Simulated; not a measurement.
# Rh: which structure is lowest, part 2 of 4

Which of 2 starting structures gives the lowest energy for Rh? Each is relaxed alike.

DFT PBE, scalar-relativistic, plane waves, PAW. The steps go on from the part before.

## Step 4: Full relaxation (candidate A)

input.yaml reads:

```yaml
crystal:
  lattice:
    - [1.3550598258, -4.0332245491, 0.0]
    - [1.3550598258, 4.0332245491, 0.0]
    - [0.0, 0.0, 2.7241429247]
  atoms:
    - { symbol: Rh, position: [0.8629759021, 0.1370240979, 0.25] }
    - { symbol: Rh, position: [0.1370240979, 0.8629759021, 0.75] }
basis:
  ecutwfc: 420
kpoints:
  mp_grid: { grid: [22, 22, 20] }
hamiltonian:
  xc: pbe
scf:
  occupations: { method: gaussian, width: 0.1 }
output:
  forces: true
  stress: true
  eigenvalues: true
relax:
  adjacent_minimum: "off"
  f_tol: 0.01
  max_steps: 80
  cell: { stress_tol: 0.05 }
```

Output:

```text
Warning: RAYON_NUM_THREADS=1 ignored (pool sized by the plan → 1); use --threads N
Engine: dft, x86_64-unknown-linux-gnu
Pseudopotentials: kind: paw
Pseudopotential: Rh, paw, valence charge 17, recommended cutoff 420 eV (normal), Rh.paw
Functional definition: PBE
  parameter kappa = 0.804
  parameter beta = 0.06672455060314922
  exchange = pbe_x(kappa = kappa, mu = beta*pi^2/3)
  correlation = pbe_c(beta = beta)
Crystal: 2 atoms, lattice volume = 29.776 Å³
Basis set: ecut = 420 eV, 605 PW (Γ), exchange–correlation on 60×60×40 points (8 copies of the dense FFT grid, shifted against one another)
Bands: 21, of which v1, the nominal top of the filled ones, is band 17 counted from 1 (16 counted from 0)
Symmetry: 8 space group operations
Space group: Cmcm (ITA 63), of the structure as read, at distance tolerance 3.1e-5 Å
k-points: 1463 of 9680
Non-local potential: Rh, projectors of the file, l = 0: 3, l = 1: 2, l = 2: 2, l = 3: 1
PAW form: soft (Blöchl's): semilocal exchange-correlation on the pseudo side does not see the compensation charge
PAW one-centre angular grid: Rh, 590 points (default); XC on 64 Gauss nodes
Initial density: superposition of atomic densities (neutral atoms: chi_scale 0, normalization atom), corrected by the library's trained network
Initial wavefunctions: pseudopotential atomic-orbital guess
Functional: x = pbe(κ = 0.804, μ = 0.2195149727645171), c = pbe(β = 0.06672455060314922)
SCF iter   1: F=—  HF=-12805.351354 eV  |F-HF|=—  |Δ(HF+E_count)|=         —  Δρ=1.09e-2  dr2=7.74e-3  ethr=1.77e-3  ⟨swp⟩=4.7  Hψ=119582  notcnv=0
preconditioner: auto → Kerker (q_TF=auto, 2.789 Å⁻¹)  [metal: Δε(μ)=0.002 eV  Ē_g=6.907 eV  σ=0.100 eV  W_gap=0.01  n_scr=12 (ndim 8)  ℏωp=28.9 eV  f_vac=0.000  D(μ)=2.78/eV (n_scr^D=38)]
SCF iter   2: F=—  HF=-12805.352156 eV  |F-HF|=—  |Δ(HF+E_count)|=   8.02e-4  Δρ=5.36e-3  dr2=2.00e-3  ethr=2.28e-5  ⟨swp⟩=2.1  Hψ=52698  notcnv=0
SCF iter   3: F=—  HF=-12805.352093 eV  |F-HF|=—  |Δ(HF+E_count)|=   6.31e-5  Δρ=7.81e-4  dr2=7.38e-5  ethr=5.88e-6  ⟨swp⟩=2.1  Hψ=49745  notcnv=0
SCF iter   4: F=—  HF=-12805.352110 eV  |F-HF|=—  |Δ(HF+E_count)|=   1.66e-5  Δρ=1.78e-4  dr2=4.67e-6  ethr=2.17e-7  ⟨swp⟩=2.6  Hψ=45225  notcnv=0
SCF iter   5: F=—  HF=-12805.352110 eV  |F-HF|=—  |Δ(HF+E_count)|=   5.67e-8  Δρ=6.40e-5  dr2=5.86e-7  ethr=1.37e-8  ⟨swp⟩=2.1  Hψ=52413  notcnv=0
SCF iter   6: F=-12805.352110 eV  HF=-12805.352110 eV  |F-HF|=4.48e-9  |Δ(HF+E_count)|=   4.52e-8  Δρ=1.82e-5  dr2=4.36e-8  ethr=2.94e-10  ⟨swp⟩=5.1  Hψ=131174  notcnv=0
SCF 1 converged in 6 iterations: F = -12805.352110 eV  dr2 = 4.36e-8
relax step   1: F+E_penalty+E_count = -12805.35211004 eV  Δ(F+E_penalty+E_count) = +0.000e0 eV  max|allowed force component| = 2.956e-1 eV/Å  Δτ_max = 0.0000 Å  P = -0.566 GPa  Ω = 29.776 Å³  (6 SCF iters, dr2 threshold 1.00e-7 eV, accepted)
Crystal: 2 atoms, lattice volume = 29.487 Å³
Basis set: ecut = 420 eV, 589 PW (Γ), exchange–correlation on 60×60×40 points (8 copies of the dense FFT grid, shifted against one another)
Initial density: handed on by an earlier stage of this run
Initial wavefunctions: those handed on with the density
iter 1 solved again at ethr=4.48e-6 eV; its pass at ethr=3.10e-3 eV (dr2=1.52e-3 eV) is discarded
SCF iter   1: F=—  HF=-12805.361604 eV  |F-HF|=—  |Δ(HF+E_count)|=         —  Δρ=3.64e-3  dr2=1.10e-3  ethr=4.48e-6  ⟨swp⟩=2.0  Hψ=183760  notcnv=0
preconditioner: auto → Kerker (q_TF=auto, 2.794 Å⁻¹)  [metal: Δε(μ)=0.001 eV  Ē_g=6.965 eV  σ=0.100 eV  W_gap=0.01  n_scr=12 (ndim 8)  ℏωp=29.0 eV  f_vac=0.000  D(μ)=2.58/eV (n_scr^D=30)]
SCF iter   2: F=—  HF=-12805.361511 eV  |F-HF|=—  |Δ(HF+E_count)|=   9.34e-5  Δρ=1.89e-3  dr2=3.73e-4  ethr=3.23e-6  ⟨swp⟩=1.0  Hψ=30723  notcnv=0
SCF iter   3: F=—  HF=-12805.361463 eV  |F-HF|=—  |Δ(HF+E_count)|=   4.71e-5  Δρ=2.69e-4  dr2=2.33e-5  ethr=1.10e-6  ⟨swp⟩=2.1  Hψ=43786  notcnv=0
SCF iter   4: F=—  HF=-12805.361462 eV  |F-HF|=—  |Δ(HF+E_count)|=   1.66e-6  Δρ=8.03e-5  dr2=1.27e-6  ethr=6.86e-8  ⟨swp⟩=2.5  Hψ=44032  notcnv=0
iter 5 did not close the SCF: its close was put off for the readings that it lacked (scf_convergence_deferred on its scf_iter line)
SCF iter   5: F=-12805.361462 eV  HF=-12805.361462 eV  |F-HF|=6.98e-9  |Δ(HF+E_count)|=   8.51e-8  Δρ=2.06e-5  dr2=8.76e-8  ethr=3.74e-9  ⟨swp⟩=2.4  Hψ=44128  notcnv=0
SCF iter   6: F=-12805.361462 eV  HF=-12805.361462 eV  |F-HF|=2.55e-10  |Δ(HF+E_count)|=   1.48e-8  Δρ=7.18e-6  dr2=6.00e-9  ethr=2.58e-10  ⟨swp⟩=2.1  Hψ=105104  notcnv=0
SCF 2 converged in 6 iterations: F = -12805.361462 eV  dr2 = 6.00e-9
relax step   2: F+E_penalty+E_count = -12805.36146169 eV  Δ(F+E_penalty+E_count) = -9.352e-3 eV  max|allowed force component| = 4.500e-2 eV/Å  Δτ_max = 0.0159 Å  P = +0.821 GPa  Ω = 29.487 Å³  energy of the carried Pulay correction = +1.853e-4 eV  (6 SCF iters, dr2 threshold 2.00e-7 eV, accepted)
Crystal: 2 atoms, lattice volume = 29.650 Å³
iter 1 solved again at ethr=2.98e-7 eV; its pass at ethr=3.10e-3 eV (dr2=1.01e-4 eV) is discarded
SCF iter   1: F=—  HF=-12805.361636 eV  |F-HF|=—  |Δ(HF+E_count)|=         —  Δρ=7.40e-4  dr2=1.10e-4  ethr=2.98e-7  ⟨swp⟩=2.0  Hψ=156279  notcnv=0
preconditioner: auto → Kerker (q_TF=auto, 2.791 Å⁻¹)  [metal: Δε(μ)=0.001 eV  Ē_g=6.924 eV  σ=0.100 eV  W_gap=0.01  n_scr=12 (ndim 8)  ℏωp=28.9 eV  f_vac=0.000  D(μ)=2.61/eV (n_scr^D=30)]
SCF iter   2: F=—  HF=-12805.361621 eV  |F-HF|=—  |Δ(HF+E_count)|=   1.50e-5  Δρ=3.72e-4  dr2=2.94e-5  ethr=2.98e-7  ⟨swp⟩=1.8  Hψ=40545  notcnv=0
SCF iter   3: F=—  HF=-12805.361616 eV  |F-HF|=—  |Δ(HF+E_count)|=   4.92e-6  Δρ=7.31e-5  dr2=1.21e-6  ethr=8.64e-8  ⟨swp⟩=2.0  Hψ=41785  notcnv=0
iter 4 did not close the SCF: its close was put off for the readings that it lacked (scf_convergence_deferred on its scf_iter line)
SCF iter   4: F=-12805.361616 eV  HF=-12805.361616 eV  |F-HF|=9.51e-9  |Δ(HF+E_count)|=   5.12e-8  Δρ=1.18e-5  dr2=3.50e-8  ethr=3.55e-9  ⟨swp⟩=2.3  Hψ=42281  notcnv=0
iter 5 did not close the SCF: its close was put off for the readings that it lacked (scf_convergence_deferred on its scf_iter line)
SCF iter   5: F=-12805.361616 eV  HF=-12805.361616 eV  |F-HF|=2.17e-9  |Δ(HF+E_count)|=  7.09e-10  Δρ=4.23e-6  dr2=4.69e-9  ethr=1.03e-10  ⟨swp⟩=2.6  Hψ=56275  notcnv=0
SCF iter   6: F=-12805.361616 eV  HF=-12805.361616 eV  |F-HF|=2.91e-11  |Δ(HF+E_count)|=  4.33e-10  Δρ=1.04e-6  dr2=2.70e-10  ethr=1.38e-11  ⟨swp⟩=1.7  Hψ=81994  notcnv=0
SCF 3 converged in 6 iterations: F = -12805.361616 eV  dr2 = 2.70e-10
relax step   3: F+E_penalty+E_count = -12805.36161605 eV  Δ(F+E_penalty+E_count) = -1.544e-4 eV  max|allowed force component| = 1.485e-2 eV/Å  Δτ_max = 0.0022 Å  P = -0.508 GPa  Ω = 29.650 Å³  energy of the carried Pulay correction = +8.068e-5 eV  (6 SCF iters, dr2 threshold 2.00e-7 eV, accepted)
Crystal: 2 atoms, lattice volume = 29.586 Å³
iter 1 solved again at ethr=3.00e-8 eV; its pass at ethr=3.10e-3 eV (dr2=1.02e-5 eV) is discarded
SCF iter   1: F=—  HF=-12805.361767 eV  |F-HF|=—  |Δ(HF+E_count)|=         —  Δρ=2.24e-4  dr2=1.20e-5  ethr=3.00e-8  ⟨swp⟩=2.0  Hψ=152624  notcnv=0
preconditioner: auto → Kerker (q_TF=auto, 2.792 Å⁻¹)  [metal: Δε(μ)=0.000 eV  Ē_g=6.942 eV  σ=0.100 eV  W_gap=0.00  n_scr=12 (ndim 8)  ℏωp=29.0 eV  f_vac=0.000  D(μ)=2.60/eV (n_scr^D=30)]
SCF iter   2: F=—  HF=-12805.361768 eV  |F-HF|=—  |Δ(HF+E_count)|=   1.32e-6  Δρ=1.17e-4  dr2=3.10e-6  ethr=3.00e-8  ⟨swp⟩=2.0  Hψ=43527  notcnv=0
iter 3 did not close the SCF: its close was put off for the readings that it lacked (scf_convergence_deferred on its scf_iter line)
SCF iter   3: F=-12805.361768 eV  HF=-12805.361768 eV  |F-HF|=4.03e-9  |Δ(HF+E_count)|=   4.55e-7  Δρ=2.29e-5  dr2=8.44e-8  ethr=9.11e-9  ⟨swp⟩=2.0  Hψ=42352  notcnv=0
iter 4 did not close the SCF: its close was put off for the readings that it lacked (scf_convergence_deferred on its scf_iter line)
SCF iter   4: F=-12805.361768 eV  HF=-12805.361768 eV  |F-HF|=9.82e-11  |Δ(HF+E_count)|=   6.88e-9  Δρ=2.91e-6  dr2=1.99e-9  ethr=2.48e-10  ⟨swp⟩=2.2  Hψ=51050  notcnv=0
iter 5 did not close the SCF: its close was put off for the readings that it lacked (scf_convergence_deferred on its scf_iter line)
SCF iter   5: F=-12805.361768 eV  HF=-12805.361768 eV  |F-HF|=7.82e-11  |Δ(HF+E_count)|=  5.42e-10  Δρ=1.08e-6  dr2=2.45e-10  ethr=5.86e-12  ⟨swp⟩=2.9  Hψ=55388  notcnv=0
SCF iter   6: F=-12805.361768 eV  HF=-12805.361768 eV  |F-HF|=1.82e-12  |Δ(HF+E_count)|=  1.82e-12  Δρ=3.64e-7  dr2=1.58e-11  ethr=1.00e-12  ⟨swp⟩=1.0  Hψ=79184  notcnv=0
SCF 4 converged in 6 iterations: F = -12805.361768 eV  dr2 = 1.58e-11
relax step   4: F+E_penalty+E_count = -12805.36176799 eV  Δ(F+E_penalty+E_count) = -1.519e-4 eV  max|allowed force component| = 2.845e-3 eV/Å  Δτ_max = 0.0005 Å  P = +0.009 GPa  Ω = 29.586 Å³  energy of the carried Pulay correction = +1.217e-4 eV  (6 SCF iters, dr2 threshold 2.00e-7 eV, accepted)
Initial wavefunctions: pseudopotential atomic-orbital guess (no wavefunctions were taken with the density)
iter 1 solved again at ethr=2.99e-8 eV; its pass at ethr=3.10e-3 eV (dr2=1.02e-5 eV) is discarded
SCF iter   1: F=—  HF=-12805.361666 eV  |F-HF|=—  |Δ(HF+E_count)|=         —  Δρ=1.35e-4  dr2=1.96e-7  ethr=2.99e-8  ⟨swp⟩=3.5  Hψ=214666  notcnv=0
preconditioner: auto → Kerker (q_TF=auto, 2.792 Å⁻¹)  [metal: Δε(μ)=0.001 eV  Ē_g=6.941 eV  σ=0.100 eV  W_gap=0.00  n_scr=12 (ndim 8)  ℏωp=29.0 eV  f_vac=0.000  D(μ)=2.60/eV (n_scr^D=30)]
SCF iter   2: F=—  HF=-12805.361679 eV  |F-HF|=—  |Δ(HF+E_count)|=   1.35e-5  Δρ=6.72e-5  dr2=3.98e-8  ethr=5.76e-10  ⟨swp⟩=1.8  Hψ=42200  notcnv=0
SCF iter   3: F=—  HF=-12805.361683 eV  |F-HF|=—  |Δ(HF+E_count)|=   3.51e-6  Δρ=7.83e-6  dr2=1.31e-9  ethr=1.17e-10  ⟨swp⟩=2.0  Hψ=46643  notcnv=0
SCF iter   4: F=—  HF=-12805.361683 eV  |F-HF|=—  |Δ(HF+E_count)|=   4.21e-8  Δρ=6.74e-7  dr2=2.12e-11  ethr=3.84e-12  ⟨swp⟩=2.5  Hψ=55415  notcnv=0
iter 5 did not close the SCF: its close was put off for the readings that it lacked (scf_convergence_deferred on its scf_iter line)
SCF iter   5: F=-12805.361683 eV  HF=-12805.361683 eV  |F-HF|=0.00e0  |Δ(HF+E_count)|=  1.82e-11  Δρ=5.53e-8  dr2=4.35e-13  ethr=1.00e-12  ⟨swp⟩=1.0  Hψ=30723  notcnv=0
iter 6 did not close the SCF: its close was put off for the readings that it lacked (scf_convergence_deferred on its scf_iter line)
SCF iter   6: F=-12805.361683 eV  HF=-12805.361683 eV  |F-HF|=0.00e0  |Δ(HF+E_count)|=  3.64e-12  Δρ=1.75e-8  dr2=4.68e-14  ethr=1.00e-12  ⟨swp⟩=1.0  Hψ=30723  notcnv=0
iter 7 did not close the SCF: its close was put off for the readings that it lacked (scf_convergence_deferred on its scf_iter line)
SCF iter   7: F=-12805.361683 eV  HF=-12805.361683 eV  |F-HF|=1.82e-12  |Δ(HF+E_count)|=  1.82e-12  Δρ=2.51e-9  dr2=9.42e-16  ethr=1.00e-12  ⟨swp⟩=1.0  Hψ=30723  notcnv=0
iter 8 did not close the SCF: its close was put off for the readings that it lacked (scf_convergence_deferred on its scf_iter line)
SCF iter   8: F=-12805.361683 eV  HF=-12805.361683 eV  |F-HF|=3.64e-12  |Δ(HF+E_count)|=  5.46e-12  Δρ=8.30e-10  dr2=1.15e-16  ethr=1.00e-12  ⟨swp⟩=1.0  Hψ=30723  notcnv=0
SCF iter   9: F=-12805.361683 eV  HF=-12805.361683 eV  |F-HF|=1.82e-12  |Δ(HF+E_count)|=  1.82e-12  Δρ=2.09e-10  dr2=7.77e-18  ethr=1.00e-12  ⟨swp⟩=1.1  Hψ=67400  notcnv=0
SCF 5 converged in 9 iterations: F = -12805.361683 eV  dr2 = 7.77e-18
relax step   5: F+E_penalty+E_count = -12805.36168265 eV  Δ(F+E_penalty+E_count) = +8.534e-5 eV  max|allowed force component| = 2.654e-3 eV/Å  Δτ_max = 0.0000 Å  P = +0.009 GPa  Ω = 29.586 Å³  stress off target by 2.80e-2 GPa  SCF on the basis re-selected at this cell (its energy is not comparable with the rows above)  (9 SCF iters)
basis re-selected at this cell: Δ(F+E_penalty+E_count) = +8.534e-5 eV, ΔP = +0.000 GPa vs the last step (what re-selecting the basis moved, of the pressure what is left beyond the Pulay correction that the steps carried, after the strain that the cell walked since its last selection, with what the two solves' SCF thresholds leave and, on support functions, any second-order correction that the steps lacked; it is no measure of the basis error at this ecutwfc). This SCF's stress stands 2.80e-2 GPa from its target on what of the cell is left free (relax.cell.stress_tol is 5.00e-2 GPa) and its largest allowed force component is 2.65e-3 eV/Å (relax.f_tol is 1.00e-2 eV/Å): within both
SCF converged after 9 iterations
Free energy (F): -12805.361683 eV
Harris-Foulkes:  -12805.361683 eV  (|F-HF|=1.82e-12)
Internal energy: -12805.348691 eV  (E = F + TS)
E sigma→0 (E₀):  -12805.355187 eV
Entropy (-TS):   -0.012992 eV (-6.496 meV/atom)
Fermi energy:    20.410508 eV
--- Per-component energies (eV) ---
  E_band       = -232.012286
  E_kinetic    = 1145.492232
  E_local      = -3398.297264  (includes V_loc(G=0)·N_el)
  E_nonlocal   = 710.206380
  E_hartree    = 1204.664876
  E_xc         = -442.974166
  E_vxc        = -556.007060  (∫ρ·V_xc dr)
  E_paw        = -7174.156729  (= ΣΔE_a)
  E_vpaw       = -542.738061  (= ΣTr[D̂ρ^β])
  E_aug_tail   = 0.001735  (compensation charges beyond the density's cutoff)
  E_ewald      = -4850.285755
  E_smearing   = -0.012992  (= −TS)
  E_closure    = 0.000000  (closes the sum)
  Σ components = -12805.361683   (vs F -12805.361683, Δ=0.00e0)
--- Forces (eV/Å), atoms counted from 1 ---
  atom   1  Rh     0.00000000     0.00265426     0.00000000
  atom   2  Rh    -0.00000000    -0.00265426    -0.00000000
  max |Σ_I F_I| component: 4.34e-19 eV/Å
--- Stress (GPa, compression-positive) ---
        0.002613      -0.000000      -0.000000
       -0.000000       0.027996      -0.000000
       -0.000000      -0.000000      -0.003839
  P = ⅓ Tr σ = 0.0089 GPa (0.089 kbar)
--- Band table (eV; the first three rows and the last of 1463) ---
  k-point 0: bands = ["-58.3308", "-58.1874", "-26.6089", "-26.0614", "-25.9209", "-25.8507", "-25.8279", "-25.7998", "12.9834", "14.5162", "15.6037", "16.5270", "17.2075", "18.7146", "18.8556", "19.6289", "20.1046", "20.6035", "21.5993", "22.9607", "30.4549"]
  k-point 1: bands = ["-58.3291", "-58.1874", "-26.6035", "-26.0690", "-25.9196", "-25.8545", "-25.8277", "-25.8108", "13.0506", "14.5810", "15.6073", "16.5429", "17.1967", "18.7394", "18.8337", "19.5233", "20.1833", "20.5978", "21.2136", "23.4121", "30.4396"]
  k-point 2: bands = ["-58.3240", "-58.1876", "-26.5875", "-26.0910", "-25.9157", "-25.8660", "-25.8426", "-25.8272", "13.2482", "14.7697", "15.6165", "16.5850", "17.1699", "18.7680", "18.8122", "19.3026", "20.3263", "20.5752", "20.5850", "24.2551", "30.3947"]
  k-point 1462: bands = ["-58.2239", "-58.2239", "-26.5507", "-26.5507", "-25.9422", "-25.9422", "-25.8434", "-25.8434", "14.8162", "14.8162", "16.6873", "16.6873", "18.5924", "18.5924", "19.7872", "19.7872", "20.9038", "20.9038", "21.4353", "21.4353", "28.2927"]
--- Relaxed structure (4 steps of the walk, 4 accepted, 1 SCFs on fresh bases) ---
  F+E_penalty+E_count = -12805.36168265 eV   max|allowed force component| = 2.654e-3 eV/Å   (the final SCF, on the basis selected at the relaxed cell)
  cell:  # Å, volume = 29.5862 Å³
    - [1.3419026003969894, -4.077302712922946, 1.293603800029122e-18]
    - [1.3419026003969894, 4.077302712922946, 1.293603800029129e-18]
    - [2.6005948756793085e-18, 2.369780702034217e-33, 2.703745384839114]
  atoms:
    - { symbol: Rh, position: [0.8651637186307843, 0.1348362813692155, 0.25000000000000006] }
    - { symbol: Rh, position: [0.1348362813692155, 0.8651637186307843, 0.75] }
```

Run time: 2.6 min. Hardware: 1 thread of an x86-64 CPU, shared host; peak memory 1 GiB.

Step by step:

| step | E - E(step 1) (eV/cell) | largest force component (eV/Å) | pressure (GPa) | volume (Å³) |
| --- | --- | --- | --- | --- |
| 1 | 0.0000 | 0.2956 | -0.57 | 29.78 |
| 2 | -0.0094 | 0.0450 | 0.82 | 29.49 |
| 3 | -0.0095 | 0.0149 | -0.51 | 29.65 |
| 4 | -0.0097 | 0.0028 | 0.01 | 29.59 |
| 5 | -0.0096 | 0.0027 | 0.01 | 29.59 |

Step 1 is the start. Step 5 repeats the geometry before it on a plane-wave basis chosen anew for that cell, so its energy need not be comparable with the rows above.

Lengths and angles in the start's conventional setting:

|  | before | after | change |
| --- | --- | --- | --- |
| a (Å) | 2.710 | 2.684 | -1.0 % |
| b (Å) | 8.066 | 8.155 | +1.1 % |
| c (Å) | 2.724 | 2.704 | -0.7 % |
| volume (Å³/atom) | 14.89 | 14.79 | -0.6 % |
| shortest distance (Å) | 2.597 | 2.581 | -0.6 % |
| space group (0.01 Å) | Cmcm | Cmcm | same |

Forces and stress were held to the start's 8 operations: a distortion of lower symmetry was not tested.

## Step 5: Candidate B: Hg type (P6/mmm, No. 191)

Symmetry: P6/mmm, No. 191, hexagonal system. Conventional cell: a = 3.774 Å, b = 3.774 Å, c = 3.217 Å, α = 90.00°, β = 90.00°, γ = 120.00°. Rh (site symmetry -6m2) has 3 Rh at 2.18 Å as nearest neighbours. Rh (site symmetry 6/mmm) has 12 Rh at 2.71 Å as nearest neighbours.

```cif
data_structure
_symmetry_space_group_name_H-M 'P 1'
_symmetry_Int_Tables_number 1
_cell_length_a 3.7735
_cell_length_b 3.7735
_cell_length_c 3.2166
_cell_angle_alpha 90.000
_cell_angle_beta 90.000
_cell_angle_gamma 120.000
_cell_volume 39.67
loop_
_atom_site_label
_atom_site_type_symbol
_atom_site_fract_x
_atom_site_fract_y
_atom_site_fract_z
_atom_site_occupancy
Rh1 Rh 0.33333 0.66667 0.50000 1
Rh2 Rh 0.00000 0.00000 0.00000 1
Rh3 Rh 0.66667 0.33333 0.50000 1
```

## Step 6: A first look at the start (candidate B)

input.yaml reads:

```yaml
crystal:
  lattice:
    - [3.7735107123, 0.0, 0.0]
    - [-1.8867553562, 3.2679561383, 0.0]
    - [0.0, 0.0, 3.2166255411]
  atoms:
    - { symbol: Rh, position: [0.3333333333, 0.6666666667, 0.5] }
    - { symbol: Rh, position: [0.0, 0.0, 0.0] }
    - { symbol: Rh, position: [0.6666666667, 0.3333333333, 0.5] }
basis:
  ecutwfc: 420
kpoints:
  mp_grid: { grid: [6, 6, 6] }
hamiltonian:
  xc: pbe
scf:
  occupations: { method: gaussian, width: 0.1 }
  lower_state_search: "off"
output:
  forces: true
  stress: true
  eigenvalues: true
```

Output, cut to the lines that bear on the results:

```text
[...]
SCF converged after 7 iterations
Free energy (F): -19204.840437 eV
[...]
E sigma→0 (E₀):  -19204.829386 eV
Entropy (-TS):   -0.022102 eV (-7.367 meV/atom)
Fermi energy:    23.717807 eV
[...]
--- Forces (eV/Å), atoms counted from 1 ---
  atom   1  Rh     0.00000000    -0.00000000    -0.00000000
  atom   2  Rh     0.00000000     0.00000000     0.00000000
  atom   3  Rh    -0.00000000     0.00000000     0.00000000
[...]
--- Stress (GPa, compression-positive) ---
       92.859775       0.000000       0.000000
        0.000000      92.859775       0.000000
        0.000000       0.000000       7.017135
  P = ⅓ Tr σ = 64.2456 GPa (642.456 kbar)
--- Band table (eV; the first three rows and the last of 28) ---
[...]
```

Wall time 0.88 s (1 thread of an x86-64 CPU, shared host); peak memory 0.36 GiB.

The probe gives pressure 64.2 GPa, largest force 0.00 eV/Å, gap on this mesh none (metal). With stress or forces this large, a rough relaxation on a coarse mesh goes ahead of the careful one.

(Part 2 of 4 ends here.)
